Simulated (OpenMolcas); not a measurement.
# Pa³⁺ in CaF2: CASSCF levels and susceptibility

Which state of Pa³⁺ lies lowest among these ligands, how large is the field, and what χT follows?

The numbers are computed with OpenMolcas 26.06 (state-averaged CASSCF, spin-orbit coupling by RASSI with atomic mean-field integrals), except any that are marked as measured or tabulated.

1 further run of the same task is left out (set aside as unsound or not needed).

## 1. Starting point

* Species: Pa³⁺ (protactinium, Z = 91, 88 electrons)
* Basis: ANO-RCC-VDZP [8s7p5d3f1g], 196 functions with the ligands
* Scalar Hamiltonian: DKH2, point nucleus
* Inactive shells: 1s 2s 2p 3s 3p 3d 4s 4p 4d 4f 5s 5p 5d 6s 6p of the metal, and all ligand shells
* Active space: 2 electrons in 7 orbitals (5f)
* Some configurations of this space: 5f²
* Orbitals: optimised for the highest spin of each parity, averaged over all roots

Outer shells as boxes (Hund's rule):

5f2
```
5f [↑ ][↑ ][  ][  ][  ][  ][  ]
```

Pa³⁺ is taken with its 8 nearest fluoride ions at 2.494 Å, on the cation site of CaF2 (a = 5.46294 Å). The rest of the host is ab initio model potentials to 7.6 Å and point charges beyond; the distance is set by hand, nothing relaxes, and no local charge compensation is placed. Ligand basis ANO-RCC-VDZP.

```xyz
21

Pa    0.0000    0.0000    0.0000
F     1.4399    1.4399    1.4399
F     1.4399    1.4399   -1.4399
F     1.4399   -1.4399    1.4399
F     1.4399   -1.4399   -1.4399
F    -1.4399    1.4399    1.4399
F    -1.4399    1.4399   -1.4399
F    -1.4399   -1.4399    1.4399
F    -1.4399   -1.4399   -1.4399
Ca    0.0000    2.7315   -2.7315
Ca    0.0000   -2.7315    2.7315
Ca    0.0000    2.7315    2.7315
Ca    0.0000   -2.7315   -2.7315
Ca    2.7315   -2.7315    0.0000
Ca   -2.7315    2.7315    0.0000
Ca    2.7315    0.0000   -2.7315
Ca   -2.7315    0.0000    2.7315
Ca    2.7315    0.0000    2.7315
Ca   -2.7315    0.0000   -2.7315
Ca    2.7315    2.7315    0.0000
Ca   -2.7315   -2.7315    0.0000
```

Each step is its own input file, run in one work folder so that later steps find the files of earlier ones. Labels, J, g values, rates, χT and fits are worked out afterwards by a script from the matrices that RASSI stores.

## 2. One- and two-electron integrals

Contents of a.inp:

```
&GATEWAY
Basis set
Pa.ANO-RCC-VDZP.
Pa1 0.0 0.0 0.0 Angstrom
End of basis
Basis set
F.ANO-RCC-VDZP.
L1 1.439912 1.439912 1.439912 Angstrom
L2 1.439912 1.439912 -1.439912 Angstrom
L3 1.439912 -1.439912 1.439912 Angstrom
L4 1.439912 -1.439912 -1.439912 Angstrom
End of basis
Basis set
Ca.EMB-AIMP.Pascual.0s.0s.ECP.CaF2.
PseudoCharge
* 21 symmetry-unique lattice sites within 7.6 angstrom
End of basis
Basis set
F.EMB-AIMP.Pascual.0s.0s.ECP.CaF2.
PseudoCharge
* 40 symmetry-unique lattice sites within 7.6 angstrom
End of basis
Symmetry
XYZ
AngMom=0.0 0.0 0.0
AMFI
RICD
XField
1348 Angstrom 0
* Evjen-weighted lattice charges
&SEWARD
```

Started as:

```sh
> OMP_NUM_THREADS=1 MOLCAS_MEM=2457 MOLCAS_PROJECT=a pymolcas a.inp > a.log
```

What it wrote:

```text
Basis set label: PA.ANO-RCC...8S7P5D3F1G.

      Electronic valence basis set:
      ------------------
      Associated Effective Charge  91.000000 au
      Associated Actual Charge     91.000000 au
      Nuclear Model: Point charge

      Shell  nPrim  nBasis  Cartesian Spherical Contaminant
         s      27       8        X
         p      24       7        X
         d      18       5                 X
         f      14       3                 X
         g       6       1                 X
                  Relativistic Douglas-Kroll-Hess integrals:
                    - DKH order of Hamiltonian: 2
                    - DKH order of Properties : 0
                  Atomic mean-field integrals
```

## 3. Reference wave functions, triplets, 21 roots

Contents of a.inp:

```
&RASSCF
FileOrb=start.orb
Symmetry=1
Spin=3
nActEl=2 0 0
Inactive=41 42
Ras2=0 7
CIRoot=21 21 1
SDav=21
CIMx=300
Iter=150 100
PrWF=0.3
OrbListing=Nothing
MaxOrb=1
LevShft=1.0
>>> COPY $Project.JobIph JOB001
```

start.orb holds start orbitals that the driver prepared beforehand, or those of the step before.

What it wrote:

```text
Wave function specifications:
      -----------------------------

      Number of closed shell electrons         166
      Number of electrons in active shells       2
      Max number of holes in RAS1 space          0
      Max nr of electrons in RAS3 space          0
      Number of inactive orbitals               83
      Number of active orbitals                  7
      Number of secondary orbitals             106
      Spin quantum number                      1.0
      State symmetry                             1
Orbital specifications:
      -----------------------

      Symmetry species                           1   2
                                                ag  au
      Frozen orbitals                            0   0
      Inactive orbitals                         41  42
      Active orbitals                            0   7
      RAS1 orbitals                              0   0
      RAS2 orbitals                              0   7
      RAS3 orbitals                              0   0
      Secondary orbitals                        57  49
      Deleted orbitals                           0   0
      Number of basis functions                 98  98
      Number of CSFs                            21
      Number of root(s) required                21
      Iter CI   SX   CI       RASSCF       Energy    max ROT     max BLB   max BLB  Level Ln srch  Step   QN
          iter iter root      energy       change     param      element    value   shift minimum  type update
 Nr of preliminary CI iterations:   1
      Total energies have been shifted. Add               -27000.00 au
        1   1    9    0  -975.37464418    0.00E+00  -4.03E-02   23  63 1 -2.92E-01*  0.64   0.00    SX    NO
        2   1    9    0  -976.04248514   -6.68E-01*  1.77E-02   36  51 1 -4.83E-02*  0.71   0.00    SX    NO
        3   1    9    0  -976.10944377   -6.70E-02*  1.11E-02   36  51 1 -2.35E-02*  0.74   0.00    SX    NO
        4   1    8    0  -976.12699372   -1.75E-02*  7.06E-03   36  51 1 -1.26E-02*  0.75   0.00    SX    NO
        5   1    8    0  -976.13228151   -5.29E-03*  8.19E-03   35  51 1  7.45E-03*  0.76   2.26    LS   YES
        6   1    8    0  -976.13467070   -2.39E-03* -2.67E-03   20  57 2 -3.02E-03*  0.77   1.09    QN   YES
        7   1    7    0  -976.13484773   -1.77E-04* -1.92E-03   26  53 1  9.14E-04*  0.76   1.73    LS   YES
        8   1    7    0  -976.13488585   -3.81E-05* -3.56E-04   22  62 2 -1.39E-03*  0.76   1.01    QN   YES
        9   1    7    0  -976.13491129   -2.54E-05* -1.47E-04   26  53 1  4.84E-04*  0.76   1.42    LS   YES
       10   1    6    0  -976.13491368   -2.40E-06*  1.42E-04   18  59 1  6.44E-04*  0.76   1.00    QN   YES
       11   1    6    0  -976.13491651   -2.83E-06* -8.15E-05   21  58 2  1.99E-04*  0.76   1.58    LS   YES
       12   1    6    0  -976.13491696   -4.41E-07* -5.07E-05   17  60 2  2.15E-04*  0.76   1.00    QN   YES
       13   1    5    0  -976.13491719   -2.35E-07*  3.46E-05   20  60 2  5.09E-05   0.76   1.18    QN   YES
       14   1    5    0  -976.13491722   -2.98E-08*  2.83E-05   26  53 1  1.84E-05   0.76   1.37    QN   YES
       15   1    4    0  -976.13491723   -5.96E-09   7.17E-06   16  57 1  6.88E-06   0.76   1.14    QN   YES
      Convergence after 15 iterations
       16   1    4    0  -976.13491723   -3.13E-10   7.17E-06   21  61 2 -2.76E-06   0.76   1.14    QN   YES
      Natural orbitals and occupation numbers for root  1
      sym 2:   0.603648   0.000000   0.603648   0.015416   0.380936   0.380936   0.015416
      Natural orbitals and occupation numbers for root  2
      sym 2:   0.011648  -0.000000   0.011648   0.391260   0.597092   0.597092   0.391260
      Natural orbitals and occupation numbers for root  3
      sym 2:   0.587398  -0.000000   0.405885   0.587398   0.006718   0.006718   0.405885
::    RASSCF root number  1 Total energy: -27976.15954298
::    RASSCF root number  2 Total energy: -27976.15954298
::    RASSCF root number  3 Total energy: -27976.15954298
::    RASSCF root number  4 Total energy: -27976.15934008
::    RASSCF root number  5 Total energy: -27976.15934008
::    RASSCF root number  6 Total energy: -27976.15375107
::    RASSCF root number  7 Total energy: -27976.15375107
::    RASSCF root number  8 Total energy: -27976.15375107
::    RASSCF root number  9 Total energy: -27976.15039467
::    RASSCF root number 10 Total energy: -27976.15039467
::    RASSCF root number 11 Total energy: -27976.15039467
::    RASSCF root number 12 Total energy: -27976.14409845
::    RASSCF root number 13 Total energy: -27976.13143192
::    RASSCF root number 14 Total energy: -27976.13143192
::    RASSCF root number 15 Total energy: -27976.13143192
::    RASSCF root number 16 Total energy: -27976.12754101
::    RASSCF root number 17 Total energy: -27976.12754101
::    RASSCF root number 18 Total energy: -27976.12754101
::    RASSCF root number 19 Total energy: -27976.06749939
::    RASSCF root number 20 Total energy: -27976.06749939
::    RASSCF root number 21 Total energy: -27976.06749939
```

## 4. CASSCF: singlets, 28 roots

Contents of a.inp:

```
&RASSCF
FileOrb=start.orb
Symmetry=1
Spin=1
nActEl=2 0 0
Inactive=41 42
Ras2=0 7
CIRoot=28 28 1
SDav=28
CIMx=300
Iter=150 100
PrWF=0.3
OrbListing=Nothing
MaxOrb=0
CIOnly
LevShft=1.0
>>> COPY $Project.JobIph JOB002
```

What it wrote:

```text
Wave function specifications:
      -----------------------------

      Number of closed shell electrons         166
      Number of electrons in active shells       2
      Max number of holes in RAS1 space          0
      Max nr of electrons in RAS3 space          0
      Number of inactive orbitals               83
      Number of active orbitals                  7
      Number of secondary orbitals             106
      Spin quantum number                      0.0
      State symmetry                             1
Orbital specifications:
      -----------------------

      Symmetry species                           1   2
                                                ag  au
      Frozen orbitals                            0   0
      Inactive orbitals                         41  42
      Active orbitals                            0   7
      RAS1 orbitals                              0   0
      RAS2 orbitals                              0   7
      RAS3 orbitals                              0   0
      Secondary orbitals                        57  49
      Deleted orbitals                           0   0
      Number of basis functions                 98  98
      Number of CSFs                            28
      Number of root(s) required                28
      Iter CI   SX   CI       RASSCF       Energy    max ROT     max BLB   max BLB  Level Ln srch  Step   QN
          iter iter root      energy       change     param      element    value   shift minimum  type update
 Nr of preliminary CI iterations:   1
        1   1    0    0-27976.09171824    0.00E+00   0.00E+00   44  51 2 -3.21E-03*  0.00   0.00    SX    NO
      Natural orbitals and occupation numbers for root  1
      sym 2:   0.734710  -0.000000   0.016922   0.025024   0.207828   0.831009   0.184506
      Natural orbitals and occupation numbers for root  2
      sym 2:   0.328030  -0.000000   0.086087   1.034314   0.062831   0.257073   0.231665
      Natural orbitals and occupation numbers for root  3
      sym 2:   0.836458   0.000633   0.132416   0.342869   0.009879   0.002950   0.674796
::    RASSCF root number  1 Total energy: -27976.13921225
::    RASSCF root number  2 Total energy: -27976.13921225
::    RASSCF root number  3 Total energy: -27976.13393155
::    RASSCF root number  4 Total energy: -27976.13393155
::    RASSCF root number  5 Total energy: -27976.13393155
::    RASSCF root number  6 Total energy: -27976.13236134
::    RASSCF root number  7 Total energy: -27976.13236134
::    RASSCF root number  8 Total energy: -27976.13236134
::    RASSCF root number  9 Total energy: -27976.12505958
::    RASSCF root number 10 Total energy: -27976.09628993
::    RASSCF root number 11 Total energy: -27976.09628993
::    RASSCF root number 12 Total energy: -27976.09201822
::    RASSCF root number 13 Total energy: -27976.09201822
::    RASSCF root number 14 Total energy: -27976.09201822
::    RASSCF root number 15 Total energy: -27976.08286617
::    RASSCF root number 16 Total energy: -27976.08233075
::    RASSCF root number 17 Total energy: -27976.08233075
::    RASSCF root number 18 Total energy: -27976.08233075
::    RASSCF root number 19 Total energy: -27976.08211709
::    RASSCF root number 20 Total energy: -27976.08211709
::    RASSCF root number 21 Total energy: -27976.06602602
::    RASSCF root number 22 Total energy: -27976.06602602
::    RASSCF root number 23 Total energy: -27976.06602602
::    RASSCF root number 24 Total energy: -27976.06188689
::    RASSCF root number 25 Total energy: -27976.06188689
::    RASSCF root number 26 Total energy: -27976.06188689
::    RASSCF root number 27 Total energy: -27976.06076624
::    RASSCF root number 28 Total energy: -27975.95851610
```

CIOnly: the orbitals of an earlier block are kept, and only the CI is solved.

(Continued in part 2 of 2.)

Time and hardware: the OpenMolcas run behind this (21 atoms in its input) took 48 s on one thread of Arm Neoverse V1. The machine was shared, so the time is rough.
